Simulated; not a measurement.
# Monolayer SnO2 (1T type, a generated structure): what a tunnelling microscope would see

The task: relax monolayer SnO2 (1T type, a generated structure) and compute the vacuum tail of its states by energy, as an STM tip samples it.

Computed with an electronic-structure code (DFT PBE+D3(BJ), scalar-relativistic, plane waves, PAW, unless a step's input says otherwise).

### 1 Starting point

Symmetry: P-3m1, No. 164, trigonal system. Conventional cell: a = 2.778 Å, b = 2.778 Å, c = 22.356 Å, α = 90.00°, β = 90.00°, γ = 120.00°. Sn (site symmetry -3m) has 6 O at 1.99 Å as nearest neighbours. O (site symmetry 3m) is surrounded by 3 Sn at 1.99 Å.

Coordinates:

```cif
data_structure
_symmetry_space_group_name_H-M 'P 1'
_symmetry_Int_Tables_number 1
_cell_length_a 2.7781
_cell_length_b 2.7781
_cell_length_c 22.3563
_cell_angle_alpha 90.000
_cell_angle_beta 90.000
_cell_angle_gamma 120.000
_cell_volume 149.43
loop_
_atom_site_label
_atom_site_type_symbol
_atom_site_fract_x
_atom_site_fract_y
_atom_site_fract_z
_atom_site_occupancy
Sn1 Sn 0.00000 0.00000 0.50000 1
O1 O 0.33333 0.66667 0.55270 1
O2 O 0.66667 0.33333 0.44730 1
```

Free-standing sheet.

### 2 Relaxing the sheet and its cell in the plane

input.yaml reads:

```yaml
crystal:
  lattice:
    - [2.77814544, 0.0, 0.0]
    - [-1.38907272, 2.40594453, 0.0]
    - [0.0, 0.0, 22.3563146829]
  atoms:
    - { symbol: Sn, position: [0.0, 0.0, 0.5] }
    - { symbol: O, position: [0.33333333, 0.66666667, 0.5526990856] }
    - { symbol: O, position: [0.66666667, 0.33333333, 0.4473009144] }
basis:
  ecutwfc: 420.0
  fft_grid_basis: typed
kpoints:
  mp_grid: { grid: [15, 15, 1] }
hamiltonian:
  xc: pbe
  dispersion: d3bj
scf:
  occupations: { method: gaussian, width: 0.05 }
output:
  forces: true
  eigenvalues: true
  stress: true
efield:
  axis: 3
  dipole_correction: true
  ramp_width: 0.04
relax:
  adjacent_minimum: "off"
  f_tol: 0.02
  max_steps: 60
  cell: { fix: [c, alpha, beta], stress_tol: 0.05 }
```

Command:

```sh
> dft run input.yaml --threads 1 --pin off --max-ram 2211MiB --backend cpu --events-out ev --progress --plain --runs-dir out
```

Standard output:

```text
Warning: RAYON_NUM_THREADS=1 ignored (pool sized by the plan → 1); use --threads N
Engine: dft, x86_64-unknown-linux-gnu
Pseudopotentials: kind: paw
Pseudopotential: Sn, paw, valence charge 14, recommended cutoff 420 eV (normal), Sn.paw
Pseudopotential: O, paw, valence charge 6, recommended cutoff 420 eV (normal), O.paw
Functional definition: PBE
  parameter kappa = 0.804
  parameter beta = 0.06672455060314922
  exchange = pbe_x(kappa = kappa, mu = beta*pi^2/3)
  correlation = pbe_c(beta = beta)
Crystal: 3 atoms, lattice volume = 149.431 Å³
Basis set: ecut = 420 eV, 2943 PW (Γ), exchange–correlation on 40×40×300 points (8 copies of the dense FFT grid, shifted against one another)
Bands: 17, of which v1, the nominal top of the filled ones, is band 13 counted from 1 (12 counted from 0)
Symmetry: 6 space group operations
k-points: 27 of 225 (time reversal used)
Non-local potential: Sn, projectors of the file, l = 0: 2, l = 1: 2, l = 2: 2, l = 3: 2
Non-local potential: O, projectors of the file, l = 0: 2, l = 1: 2, l = 2: 1
PAW form: soft (Blöchl's): semilocal exchange-correlation on the pseudo side does not see the compensation charge
PAW one-centre angular grid: Sn, 590 points (default); XC on 64 Gauss nodes
PAW one-centre angular grid: O, 110 points (default); XC on 64 Gauss nodes
Initial density: superposition of atomic densities (neutral atoms: chi_scale 0, normalization atom), corrected by the library's trained network
Initial wavefunctions: pseudopotential atomic-orbital guess
Functional: x = pbe(κ = 0.804, μ = 0.2195149727645171), c = pbe(β = 0.06672455060314922)
SCF iter   1: F=—  HF=-7156.529183 eV  |F-HF|=—  |Δ(HF+E_count)|=         —  Δρ=3.53e-3  dr2=1.43e-2  ethr=1.77e-3  p=0.000 e·Å  D=8.23e-14 V/Å  ΔV_dip=-0.00 eV  dr2_dipole=6.06e-11  V_vac-E_F(+/−)=6.61/6.61 eV  ⟨swp⟩=10.4  Hψ=3873  notcnv=0
efield: sawtooth ramp at fractional position 0.9800 (placed from the atoms, in the widest stretch of the axis that holds none; the zero of the levels goes with the place), width 0.0400; the density the first Hamiltonian is built on has a dipole p = 0.000 e·Å; the dipole correction subtracts the counter field D = 8.23e-14 V/Å, which shifts the + side's vacuum level by -0.00 eV against the − side's; the planar-averaged density in the ramp window peaks in size at 7.2e-6 e/Å³
preconditioner: auto → none  [insulator: Δε(μ)=4.097 eV  Ē_g=20.966 eV  σ=0.050 eV  W_gap=1.00  n_scr=14 (ndim 8)  ℏωp=15.5 eV  f_vac=0.768  D(μ)=0.00/eV (n_scr^D=0)  ε∞_Penn≈1.5]
SCF iter   2: F=—  HF=-7156.528107 eV  |F-HF|=—  |Δ(HF+E_count)|=   1.08e-3  Δρ=2.05e-3  dr2=4.84e-3  ethr=5.49e-5  p=0.000 e·Å  D=6.06e-6 V/Å  ΔV_dip=-0.00 eV  dr2_dipole=5.34e-10  V_vac-E_F(+/−)=6.75/6.75 eV  ⟨swp⟩=3.4  Hψ=1349  notcnv=0
SCF iter   3: F=—  HF=-7156.527132 eV  |F-HF|=—  |Δ(HF+E_count)|=   9.75e-4  Δρ=7.19e-4  dr2=3.31e-4  ethr=1.86e-5  p=-0.000 e·Å  D=-5.10e-6 V/Å  ΔV_dip=0.00 eV  dr2_dipole=3.47e-10  V_vac-E_F(+/−)=6.77/6.77 eV  ⟨swp⟩=2.6  Hψ=827  notcnv=0
SCF iter   4: F=—  HF=-7156.527719 eV  |F-HF|=—  |Δ(HF+E_count)|=   5.87e-4  Δρ=1.24e-4  dr2=1.66e-5  ethr=1.27e-6  p=0.000 e·Å  D=2.63e-5 V/Å  ΔV_dip=-0.00 eV  dr2_dipole=1.16e-8  V_vac-E_F(+/−)=6.82/6.83 eV  ⟨swp⟩=4.0  Hψ=1125  notcnv=0
SCF iter   5: F=—  HF=-7156.527778 eV  |F-HF|=—  |Δ(HF+E_count)|=   5.85e-5  Δρ=4.80e-5  dr2=2.12e-6  ethr=6.37e-8  p=-0.000 e·Å  D=-4.36e-5 V/Å  ΔV_dip=0.00 eV  dr2_dipole=3.20e-8  V_vac-E_F(+/−)=6.84/6.84 eV  ⟨swp⟩=3.3  Hψ=1133  notcnv=0
SCF iter   6: F=—  HF=-7156.527789 eV  |F-HF|=—  |Δ(HF+E_count)|=   1.19e-5  Δρ=7.64e-5  dr2=1.82e-5  ethr=8.17e-9  p=0.000 e·Å  D=3.54e-4 V/Å  ΔV_dip=-0.01 eV  dr2_dipole=2.16e-6  V_vac-E_F(+/−)=6.84/6.84 eV  ⟨swp⟩=3.3  Hψ=1129  notcnv=0  recentre
SCF iter   7: F=—  HF=-7156.527787 eV  |F-HF|=—  |Δ(HF+E_count)|=   2.98e-6  Δρ=1.23e-5  dr2=1.80e-7  ethr=8.17e-9  p=-0.000 e·Å  D=-1.17e-5 V/Å  ΔV_dip=0.00 eV  dr2_dipole=2.69e-9  V_vac-E_F(+/−)=6.84/6.84 eV  ⟨swp⟩=2.7  Hψ=864  notcnv=0
SCF iter   8: F=-7156.527786 eV  HF=-7156.527786 eV  |F-HF|=2.65e-9  |Δ(HF+E_count)|=   1.11e-7  Δρ=2.74e-6  dr2=8.29e-9  ethr=3.85e-10  p=-0.000 e·Å  D=-8.59e-7 V/Å  ΔV_dip=0.00 eV  dr2_dipole=1.16e-12  V_vac-E_F(+/−)=6.84/6.84 eV  ⟨swp⟩=13.0  Hψ=3129  notcnv=0
SCF 1 converged in 8 iterations: F = -7156.527786 eV  dr2 = 8.29e-9
relax step   1: F+E_penalty+E_count = -7156.52778640 eV  Δ(F+E_penalty+E_count) = +0.000e0 eV  max|allowed force component| = 1.192e0 eV/Å  Δτ_max = 0.0000 Å  P = +14.199 GPa  Ω = 149.431 Å³  fix = [c, alpha, beta]  reactions: c +3.015 GPa  (8 SCF iters, dr2 threshold 1.00e-7 eV, accepted)
[... from here on, the SCF cycles and remarks between the steps are left out ...]
relax step   2: F+E_penalty+E_count = -7157.85738460 eV  Δ(F+E_penalty+E_count) = -1.330e0 eV  max|allowed force component| = 1.450e-1 eV/Å  Δτ_max = 0.0254 Å  P = +6.820 GPa  Ω = 164.537 Å³  energy of the carried Pulay correction = -1.963e-2 eV  fix = [c, alpha, beta]  reactions: c +0.207 GPa  (8 SCF iters, dr2 threshold 3.00e-7 eV, accepted)
relax step   3: F+E_penalty+E_count = -7158.49892728 eV  Δ(F+E_penalty+E_count) = -6.415e-1 eV  max|allowed force component| = 1.740e-1 eV/Å  Δτ_max = 0.0497 Å  P = +2.222 GPa  Ω = 180.203 Å³  energy of the carried Pulay correction = -3.810e-2 eV  fix = [c, alpha, beta]  reactions: c -0.644 GPa  (8 SCF iters, dr2 threshold 3.00e-7 eV, accepted)
relax step   4: F+E_penalty+E_count = -7158.63539177 eV  Δ(F+E_penalty+E_count) = -1.365e-1 eV  max|allowed force component| = 1.204e-1 eV/Å  Δτ_max = 0.0476 Å  P = -0.030 GPa  Ω = 191.366 Å³  energy of the carried Pulay correction = -5.024e-2 eV  fix = [c, alpha, beta]  reactions: c -0.691 GPa  (7 SCF iters, dr2 threshold 3.00e-7 eV, accepted)
relax step   5: F+E_penalty+E_count = -7158.63683331 eV  Δ(F+E_penalty+E_count) = -1.442e-3 eV  max|allowed force component| = 4.876e-2 eV/Å  Δτ_max = 0.0109 Å  P = -0.229 GPa  Ω = 192.926 Å³  energy of the carried Pulay correction = -5.187e-2 eV  fix = [c, alpha, beta]  reactions: c -0.591 GPa  (6 SCF iters, dr2 threshold 3.00e-7 eV, accepted)
relax step   6: F+E_penalty+E_count = -7158.63695363 eV  Δ(F+E_penalty+E_count) = -1.203e-4 eV  max|allowed force component| = 6.620e-4 eV/Å  Δτ_max = 0.0036 Å  P = -0.168 GPa  Ω = 192.971 Å³  energy of the carried Pulay correction = -5.192e-2 eV  fix = [c, alpha, beta]  reactions: c -0.507 GPa  (6 SCF iters, dr2 threshold 1.49e-7 eV, accepted)
relax step   7: F+E_penalty+E_count = -7158.83971967 eV  Δ(F+E_penalty+E_count) = -2.028e-1 eV  max|allowed force component| = 2.397e-2 eV/Å  Δτ_max = 0.0000 Å  P = +1.000 GPa  Ω = 192.971 Å³  fix = [c, alpha, beta]  reactions: c +0.040 GPa  stress off target by 1.48e0 GPa on what of the cell is left free  SCF on the basis re-selected at this cell (its energy is not comparable with the rows above)  (10 SCF iters)
relax step   8: F+E_penalty+E_count = -7158.86298653 eV  Δ(F+E_penalty+E_count) = -2.327e-2 eV  max|allowed force component| = 4.361e-3 eV/Å  Δτ_max = 0.0182 Å  P = +0.247 GPa  Ω = 198.215 Å³  energy of the carried Pulay correction = -6.002e-3 eV  fix = [c, alpha, beta]  reactions: c +0.018 GPa  (7 SCF iters, dr2 threshold 3.00e-7 eV, accepted)
relax step   9: F+E_penalty+E_count = -7158.86231356 eV  Δ(F+E_penalty+E_count) = +6.730e-4 eV  max|allowed force component| = 1.053e-2 eV/Å  Δτ_max = 0.0064 Å  P = -0.036 GPa  Ω = 200.283 Å³  energy of the carried Pulay correction = -8.685e-3 eV  fix = [c, alpha, beta]  reactions: c -0.001 GPa  (6 SCF iters, dr2 threshold 3.00e-7 eV, accepted)
relax step  10: F+E_penalty+E_count = -7158.86265134 eV  Δ(F+E_penalty+E_count) = -3.378e-4 eV  max|allowed force component| = 4.573e-4 eV/Å  Δτ_max = 0.0000 Å  P = +0.007 GPa  Ω = 200.057 Å³  energy of the carried Pulay correction = -8.383e-3 eV  fix = [c, alpha, beta]  reactions: c +0.016 GPa  (7 SCF iters, dr2 threshold 7.08e-9 eV, accepted)
relax step  11: F+E_penalty+E_count = -7158.87147940 eV  Δ(F+E_penalty+E_count) = -8.828e-3 eV  max|allowed force component| = 8.158e-4 eV/Å  Δτ_max = 0.0000 Å  P = +0.015 GPa  Ω = 200.057 Å³  fix = [c, alpha, beta]  reactions: c -0.000 GPa  stress off target by 2.29e-2 GPa on what of the cell is left free  SCF on the basis re-selected at this cell (its energy is not comparable with the rows above)  (7 SCF iters)
basis re-selected at this cell: Δ(F+E_penalty+E_count) = -8.828e-3 eV, ΔP = +0.008 GPa vs the last step (what re-selecting the basis moved, of the pressure what is left beyond the Pulay correction that the steps carried, after the strain that the cell walked since its last selection, with what the two solves' SCF thresholds leave and, on support functions, any second-order correction that the steps lacked; it is no measure of the basis error at this ecutwfc). This SCF's stress stands 2.29e-2 GPa from its target on what of the cell is left free (relax.cell.stress_tol is 5.00e-2 GPa) and its largest allowed force component is 8.16e-4 eV/Å (relax.f_tol is 2.00e-2 eV/Å): within both
SCF converged after 7 iterations
Free energy (F): -7158.871479 eV
Harris-Foulkes:  -7158.871479 eV  (|F-HF|=6.49e-10)
Internal energy: -7158.871479 eV  (E = F + TS)
E sigma→0 (E₀):  -7158.871479 eV
Fermi energy:    -3.908894 eV
Dipole field:    D = -0.000001 V/Å  (p = -0.000001 e·Å, saw-weighted, corrected)
Work function:   Φ+ = 7.0116 eV   Φ− = 7.0115 eV
Levels:          The Fermi level and band energies are counted from a zero that moves with the ramp; work functions are not
--- Per-component energies (eV) ---
  E_band       = -423.980480
  E_kinetic    = 538.031602
  E_local      = -20615.452037  (includes V_loc(G=0)·N_el)
  E_nonlocal   = 66.404673
  E_hartree    = 10155.276876
  E_xc         = -527.089838
  E_vxc        = -281.276155  (∫ρ·V_xc dr)
  E_paw        = -4462.463121  (= ΣΔE_a)
  E_vpaw       = -442.247100  (= ΣTr[D̂ρ^β])
  E_aug_tail   = 0.004812  (compensation charges beyond the density's cutoff)
  E_efield     = 0.000000  (sawtooth field / dipole correction)
  E_vefield    = -0.000000  (∫n·V_field dr)
  E_ewald      = 7686.767211
  E_disp       = -0.351656  (pairwise vdW)
  E_smearing   = -0.000000  (= −TS)
  E_closure    = 0.000000  (closes the sum)
  Σ components = -7158.871479   (vs F -7158.871479, Δ=0.00e0)
--- Forces (eV/Å), atoms counted from 1 ---
  atom   1  Sn     0.00000000     0.00000000     0.00005238
  atom   2  O      0.00000000     0.00000000     0.00076367
  atom   3  O      0.00000000    -0.00000000    -0.00081566
  max |Σ_I F_I| component: 3.95e-7 eV/Å
--- Stress (GPa, compression-positive) ---
        0.022894       0.000000       0.000000
       -0.000000       0.022894       0.000000
        0.000000       0.000000      -0.000047
  P = ⅓ Tr σ = 0.0152 GPa (0.152 kbar)
--- Band table (eV; the first three rows and the last of 27) ---
  k-point 0: bands = ["-25.1048", "-24.8983", "-24.8983", "-24.6999", "-24.6999", "-23.0340", "-21.3429", "-8.8126", "-6.3929", "-6.3929", "-5.9433", "-5.9433", "-5.8111", "-2.5644", "0.5549", "2.8495", "2.9022"]
  k-point 1: bands = ["-25.0869", "-24.9335", "-24.8881", "-24.7119", "-24.7005", "-23.0040", "-21.2716", "-8.8996", "-6.6344", "-6.5206", "-6.1297", "-5.8804", "-5.6429", "-2.3353", "0.7213", "2.9203", "2.9914"]
  k-point 2: bands = ["-25.0797", "-24.9944", "-24.8607", "-24.7350", "-24.7010", "-22.9109", "-21.0804", "-9.1744", "-7.1707", "-6.7965", "-6.3167", "-5.7843", "-5.5222", "-1.7705", "1.1469", "3.1184", "3.2602"]
  k-point 26: bands = ["-25.3293", "-25.3293", "-24.7260", "-24.7260", "-24.6943", "-20.7544", "-20.7544", "-11.5500", "-8.7473", "-8.7473", "-7.7919", "-5.3991", "-5.3990", "1.0694", "4.6785", "5.0682", "5.0682"]
--- Relaxed structure (9 steps of the walk, 9 accepted, 2 SCFs on fresh bases) ---
  F+E_penalty+E_count = -7158.87147940 eV   max|allowed force component| = 8.158e-4 eV/Å   (the final SCF, on the basis selected at the relaxed cell)
  cell:  # Å, volume = 200.0571 Å³
    - [3.214486539506593, 1.0755004260138307e-33, 4.784739120090579e-131]
    - [-1.6072432697532966, 2.78382700333584, 1.366513387908595e-131]
    - [3.8503791711265895e-130, 3.4927974878405756e-130, 22.3563146829]
  atoms:
    - { symbol: Sn, position: [6.162160203824566e-35, -6.273373086970764e-131, 0.49999994166013484] }
    - { symbol: O, position: [0.3333333333333333, 0.6666666666666666, 0.5454539794871044] }
    - { symbol: O, position: [0.6666666666666666, 0.3333333333333333, 0.4545460788527609] }
```

Run time: 4.2 min. Hardware: 1 thread of AMD EPYC, shared host; peak memory 0.48 GiB.

Relaxation path:

| step | E - E(step 1) (eV/cell) | largest force component (eV/Å) |
| --- | --- | --- |
| 1 | 0.0000 | 1.1925 |
| 2 | -1.3296 | 0.1450 |
| 3 | -1.9711 | 0.1740 |
| 4 | -2.1076 | 0.1204 |
| 5 | -2.1090 | 0.0488 |
| 6 | -2.1092 | 0.0007 |
| 7 | -2.3119 | 0.0240 |
| 8 | -2.3352 | 0.0044 |
| 9 | -2.3345 | 0.0105 |
| 10 | -2.3349 | 0.0005 |
| 11 | -2.3437 | 0.0008 |

Step 1 is the start. Steps 7, 11 each repeat the geometry before them on a plane-wave basis chosen anew, so the energy can jump there without any move.


|  | before | after | change |
| --- | --- | --- | --- |
| a (Å) | 2.778 | 3.214 | +15.7 % |
| b (Å) | 2.778 | 3.214 | +15.7 % |
| γ (°) | 120.00 | 120.00 | +0.0 % |
| thickness between outer atoms (Å) | 2.356 | 2.032 | -13.7 % |

The cell repeats along c, and a dipole correction in the vacuum removes the field between the copies.

Read from this run: gap on the mesh 2.69 eV.

### 3 The cell for the images

Clean surface before relaxation. Layers, bottom to top:

```
plane  atoms per cell  height over the lowest (Å)
    1               O                        0.00
    2              Sn                        1.02
    3               O                        2.03
```

(Part 1 of 2 ends here.)
